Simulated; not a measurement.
# ZnSbO2: the cost of one run

Method: DFT PBE, scalar-relativistic, plane waves, PAW.

**1. The system as given**

The structure is tetragonal, space group P4/mmm (No. 123). The conventional cell has a = 4.013 Å, b = 4.013 Å, c = 3.309 Å, α = 90.00°, β = 90.00°, γ = 90.00°. Zn (site symmetry 4/mmm) is surrounded by 4 O at 2.01 Å. Sb (site symmetry 4/mmm) has 8 O at 2.60 Å as nearest neighbours. Around O (site symmetry mmm) lie 2 Zn at 2.01 Å and 4 Sb at 2.60 Å.

As a file:

```
Zn Sb O
1.0
     4.01309    0.00000    0.00000
     0.00000    4.01309    0.00000
     0.00000    0.00000    3.30944
Zn Sb O
1 1 2
Direct
  0.00000 0.00000 0.00000
  0.50000 0.50000 0.50000
  0.50000 0.00000 0.00000
  0.00000 0.50000 0.00000
```

The cell is invented: species swapped into a database cell of CaCuO2 (P4/mmm, No. 123), with Sb on the Ca sites and Zn on the Cu sites. The dimensions are guesses.

**2. A first look at the guess**

input.yaml reads:

```yaml
crystal:
  lattice:
    - [4.01308634, 0.0, 0.0]
    - [0.0, 4.01308634, 0.0]
    - [0.0, 0.0, 3.30944315]
  atoms:
    - { symbol: Zn, position: [0.0, 0.0, 0.0] }
    - { symbol: Sb, position: [0.5, 0.5, 0.5] }
    - { symbol: O, position: [0.5, 0.0, 0.0] }
    - { symbol: O, position: [0.0, 0.5, 0.0] }
basis:
  ecutwfc: 420
kpoints:
  mp_grid: { grid: [4, 4, 6] }
hamiltonian:
  xc: pbe
scf:
  occupations: { method: gaussian, width: 0.1 }
  lower_state_search: "off"
output:
  forces: true
  stress: true
  eigenvalues: true
```

Run with:

```bash
dft run input.yaml --threads 1 --pin off --max-ram 2560MiB --backend cpu --events-out ev --progress --plain --runs-dir out
```

**Question.** How long does this run take on 1 thread of Intel Xeon at 2.70GHz, shared host, and how much memory does it need?

About 1.9 s, with a peak of 0.36 GiB.
